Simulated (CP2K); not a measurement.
# CH7BPS− (SMILES CS[BH2-]P): AM1

Aim: the energy difference between two shapes of CH7BPS− at AM1, from 2 runs. 

Program for the calculation: CP2K 2026.2.

3 further runs of the same task are left out: 3 set aside as unsound or not needed.

## (1) The molecule

The species is CH7BPS− (11 atoms), meant as a singlet with charge -1. As SMILES, `CS[BH2-]P`. The shape is that of a GFN2-xTB optimisation. This is one conformer, not always the lowest.

Bond lengths: C1–S2 1.819 Å, S2–B3 1.929 Å, B3–P4 1.993 Å, C1–H5 1.090 Å, C1–H6 1.089 Å, C1–H7 1.087 Å, B3–H8 1.198 Å, B3–H9 1.202 Å, P4–H10 1.384 Å, P4–H11 1.383 Å. Some angles: C1–S2–B3 99.2°, S2–B3–P4 110.5°, S2–C1–H5 109.1°, S2–C1–H6 109.3°, S2–C1–H7 108.5°, S2–B3–H8 106.9°, S2–B3–H9 108.3°, P4–B3–H8 107.4°, P4–B3–H9 109.8°, B3–P4–H10 99.4°.

## (2) Energy and forces at AM1

Contents of calc.inp:

```
&GLOBAL
    PROJECT calc
    RUN_TYPE ENERGY_FORCE
    PRINT_LEVEL MEDIUM
&END GLOBAL

&FORCE_EVAL
    METHOD QUICKSTEP
    &DFT
        CHARGE -1
        # Quickstep
        &QS
            METHOD AM1
            EPS_DEFAULT 1.0E-10
            &SE
                &COULOMB
                    CUTOFF [angstrom] 50
                    RC_RANGE [angstrom] 0
                &END COULOMB
                &EXCHANGE
                    CUTOFF [angstrom] 50
                    RC_RANGE [angstrom] 0
                &END EXCHANGE
            &END SE
        &END QS
        # isolated system
        &POISSON
            PERIODIC NONE
            POISSON_SOLVER ANALYTIC
        &END POISSON
        &SCF
            SCF_GUESS ATOMIC
            EPS_SCF 1.0E-07
            MAX_SCF 80
            ADDED_MOS 2
            &DIAGONALIZATION
                ALGORITHM STANDARD
            &END DIAGONALIZATION
            &MIXING
                METHOD DIRECT_P_MIXING
                ALPHA 0.4
            &END MIXING
        &END SCF
        # extra output
        &PRINT
            &MOMENTS
                PERIODIC F
                REFERENCE COM
                MAX_MOMENT 1
            &END MOMENTS
            &MO ON
                ENERGIES T
                OCCUPATION_NUMBERS T
                NDIGITS 6
                &EACH
                    QS_SCF 0
                &END EACH
                ADD_LAST NUMERIC
            &END MO
            &HIRSHFELD OFF
            &END HIRSHFELD
        &END PRINT
    &END DFT
    &SUBSYS
        &CELL
            ABC 14.2 17.6 15.5
            PERIODIC NONE
        &END CELL
        &COORD
            C      0.147270     1.770950    -0.217990
            S      0.469640     0.913130     1.353030
            B     -0.249920    -0.821450     0.911960
            P      0.774010    -1.639310    -0.590180
            H      0.723090     1.292550    -1.010330
            H     -0.915180     1.710030    -0.449380
            H      0.449270     2.809920    -0.111370
            H     -0.093560    -1.518990     1.873160
            H     -1.400430    -0.683500     0.593270
            H      0.109700    -1.061580    -1.658580
            H     -0.013900    -2.771740    -0.693600
        &END COORD
        &TOPOLOGY
            &CENTER_COORDINATES
            &END CENTER_COORDINATES
        &END TOPOLOGY
    &END SUBSYS
    # extra output
    &PRINT
        &FORCES ON
        &END FORCES
    &END PRINT
&END FORCE_EVAL
```

On the command line:

```console
$ OMP_NUM_THREADS=1 cp2k.psmp calc.inp > calc.out
```

The log of the run:

```text
CP2K| version string:                                       CP2K version 2026.2
[...]
 GLOBAL| Method name                                                        CP2K
[...]
 GLOBAL| Run type                                                   ENERGY_FORCE
[...]
                             - Atoms:                                         11
[...]
                             - Spherical basis functions:                     23
[...]
 Number of electrons:                                                         26
[...]
     1 P_Mix/Diag. 0.40E+00    0.0     0.82843890       -17.2719132038 -1.73E+01
[...]
    22 DIIS/Diag.  0.21E-07    0.0     9.2066E-09       -22.6953505271 -7.11E-15
  *** SCF run converged in    22 steps ***
  Core-core repulsion energy [eV]:                           1418.64081842765086
  Core Hamiltonian energy [eV]:                              -954.14456355729226
  Two-electron integral energy [eV]:                        -2164.13629964274833
  Electronic energy [eV]:                                   -2036.21271337866665
  Total energy [eV]:                                         -617.57189495101545
  Atomic reference energy [eV]:                               615.74397221699905
  Heat of formation [kcal/mol]:                               -42.15290298056848
[...]
 SE_DIPOLE| Moment [Debye]          1.91042382      -2.15676833       2.30504020
 SE_DIPOLE| Derivative [a.u.]       0.00000000       0.00000000       0.00000000
 ENERGY| Total FORCE_EVAL ( QS ) energy [hartree]            -22.695350527063283
 FORCES| Atomic forces [hartree/bohr]
 FORCES|   Atom     x               y               z               |f|
 FORCES|      1  5.10913014E-03 -1.04170964E-02  2.81995358E-02   3.04931619E-02
 FORCES|      2 -1.52464619E-02 -4.84468803E-03 -1.73440174E-02   2.35953500E-02
 FORCES|      3  2.28740343E-02  1.04281238E-02 -9.63942970E-03   2.69237036E-02
 FORCES|      4 -3.32275663E-02 -4.84030857E-03  1.21384138E-02   3.57049134E-02
 FORCES|      5  8.00866720E-03 -7.39657885E-03 -1.03202222E-02   1.50118325E-02
 FORCES|      6 -1.50740845E-02 -8.52204365E-04 -2.94141466E-03   1.53820088E-02
 FORCES|      7  4.75505437E-03  1.47496765E-02  3.28159128E-03   1.58408440E-02
 FORCES|      8  6.32817828E-03 -5.95619654E-04 -4.33249817E-03   7.69227817E-03
 FORCES|      9  5.55384899E-03 -1.45129785E-03 -9.85464595E-03   1.14046285E-02
 FORCES|     10  5.25431610E-03  1.15337957E-03  6.58697089E-03   8.50448750E-03
 FORCES|     11  5.66488330E-03  4.06661390E-03  4.22571636E-03   8.15382917E-03
 FORCES| Sum    -5.96744876E-16 -3.53883589E-16 -3.95516953E-16
 FORCES| Total atomic force                                       7.98606099E-16
[...]
```

Wall time 0.48 s (1 thread of Arm Neoverse N1, shared host); peak memory 0.14 GiB.

## (3) The distorted shape

Contents of gas.inp:

```
&FORCE_EVAL
 METHOD QUICKSTEP
 &DFT
  CHARGE -1
  MULTIPLICITY 1
  &QS
   METHOD AM1
   EPS_DEFAULT 1.0E-10
   &SE
    &COULOMB
     CUTOFF [angstrom] 50
     RC_RANGE [angstrom] 0
    &END COULOMB
    &EXCHANGE
     CUTOFF [angstrom] 50
     RC_RANGE [angstrom] 0
    &END EXCHANGE
   &END SE
  &END QS
  &POISSON
   PERIODIC NONE
   POISSON_SOLVER ANALYTIC
  &END POISSON
  &SCF
   SCF_GUESS ATOMIC
   EPS_SCF 1.0E-07
   MAX_SCF 80
   ADDED_MOS 2
   &DIAGONALIZATION
    ALGORITHM STANDARD
   &END DIAGONALIZATION
   &MIXING
    METHOD DIRECT_P_MIXING
    ALPHA 0.4
   &END MIXING
  &END SCF
  &PRINT
   &MOMENTS
    PERIODIC F
    REFERENCE COM
    MAX_MOMENT 1
   &END MOMENTS
   &MO ON
    ENERGIES T
    OCCUPATION_NUMBERS T
    NDIGITS 6
    &EACH
     QS_SCF 0
    &END EACH
    ADD_LAST NUMERIC
   &END MO
   &HIRSHFELD OFF
   &END HIRSHFELD
  &END PRINT
 &END DFT
 &SUBSYS
  &CELL
   ABC [angstrom] 14.1 17.7 15.4
   PERIODIC NONE
  &END CELL
  &COORD
   C      0.111668     1.812272    -0.165014
   S      0.484975     0.992196     1.356460
   B     -0.215360    -0.791681     0.878674
   P      0.751034    -1.589184    -0.537383
   H      0.729371     1.252235    -1.017683
   H     -0.920435     1.739257    -0.434468
   H      0.345494     2.832320    -0.211515
   H     -0.096137    -1.471421     1.819169
   H     -1.366121    -0.744918     0.609974
   H      0.062032    -1.132460    -1.614019
   H     -0.035524    -2.872013    -0.725897
  &END COORD
  &TOPOLOGY
   &CENTER_COORDINATES
   &END CENTER_COORDINATES
  &END TOPOLOGY
 &END SUBSYS
 &PRINT
  &FORCES ON
  &END FORCES
 &END PRINT
&END FORCE_EVAL
&GLOBAL
 PROJECT_NAME gas
 RUN_TYPE ENERGY_FORCE
 PRINT_LEVEL MEDIUM
&END GLOBAL
```

On the command line:

```console
$ OMP_NUM_THREADS=1 cp2k.psmp -i gas.inp > gas.out 2>&1
```

The log of the run:

```text
CP2K| version string:                                       CP2K version 2026.2
[...]
 GLOBAL| Method name                                                        CP2K
[...]
 GLOBAL| Run type                                                   ENERGY_FORCE
[...]
                             - Atoms:                                         11
[...]
                             - Spherical basis functions:                     23
[...]
 Number of electrons:                                                         26
[...]
     1 P_Mix/Diag. 0.40E+00    0.0     0.82299355       -17.2641957586 -1.73E+01
[...]
    20 DIIS/Diag.  0.30E-07    0.0     0.00000004       -22.6798670056 -3.55E-14
  *** SCF run converged in    20 steps ***
  Core-core repulsion energy [eV]:                           1422.82888300112882
  Core Hamiltonian energy [eV]:                              -951.70532489655795
  Two-electron integral energy [eV]:                        -2176.54825002069674
  Electronic energy [eV]:                                   -2039.97944990690598
  Total energy [eV]:                                         -617.15056690577751
  Atomic reference energy [eV]:                               615.74397221699905
  Heat of formation [kcal/mol]:                               -32.43684667063592
[...]
 SE_DIPOLE| Moment [Debye]          1.53842980      -1.89324923       2.51715470
 SE_DIPOLE| Derivative [a.u.]       0.00000000       0.00000000       0.00000000
 ENERGY| Total FORCE_EVAL ( QS ) energy [hartree]            -22.679867005627514
 FORCES| Atomic forces [hartree/bohr]
 FORCES|   Atom     x               y               z               |f|
 FORCES|      1  3.48739150E-02 -5.41837975E-02 -2.25270151E-02   6.82608253E-02
 FORCES|      2 -1.85230631E-02 -1.67043012E-02 -1.04700122E-02   2.70510388E-02
 FORCES|      3  2.08463790E-02  2.45159346E-02 -8.33584758E-03   3.32428777E-02
 FORCES|      4 -3.46300226E-02 -5.09465225E-02 -4.45456245E-03   6.17626889E-02
 FORCES|      5 -1.92835065E-02  1.66848129E-02  2.67587108E-02   3.69630249E-02
 FORCES|      6 -3.18407390E-02 -8.17490262E-03 -4.72228895E-03   3.32108673E-02
 FORCES|      7  1.81467692E-02  4.35774204E-02  7.00687265E-03   4.77220396E-02
 FORCES|      8  1.36182641E-02 -1.19036015E-02  1.92446649E-02   2.64104141E-02
 FORCES|      9 -1.02441064E-02  8.18276265E-03 -1.42027977E-02   1.93292210E-02
 FORCES|     10  5.59891389E-04  8.81032233E-03 -2.14164315E-03   9.08415617E-03
 FORCES|     11  2.64762189E-02  4.01418724E-02  1.38439188E-02   5.00401256E-02
 FORCES| Sum     6.03683770E-16  1.11022302E-15  2.63677968E-16
 FORCES| Total atomic force                                       1.29095133E-15
[...]
```

Run time: 0.46 s. Hardware: 1 thread of Arm Neoverse N1, shared host; peak memory 0.14 GiB.

## (4) What came out

At AM1:

| quantity | value |
| --- | --- |
| first shape: total energy | -22.69535 Eh |
| first shape: HOMO energy | -3.55 eV |
| first shape: LUMO energy | 5.95 eV |
| first shape: HOMO–LUMO gap | 9.50 eV |
| first shape: heat of formation at this unrelaxed shape | -42.2 kcal/mol |
| first shape: largest force on an atom | 1.836 eV/Å |
| distorted shape: total energy | -22.67987 Eh |
| distorted shape: HOMO energy | -3.54 eV |
| distorted shape: LUMO energy | 5.94 eV |
| distorted shape: HOMO–LUMO gap | 9.48 eV |
| distorted shape: heat of formation at this unrelaxed shape | -32.4 kcal/mol |
| distorted shape: largest force on an atom | 3.510 eV/Å |
| energy change with the atoms displaced | 0.421 eV |

With the atoms displaced the energy rises by 0.42 eV (9.7 kcal/mol). The first shape isn't relaxed at this level, so the change isn't measured from a minimum. The largest force (first shape) is 1.84 eV/Å: the shape isn't a stationary point for this species at this level.
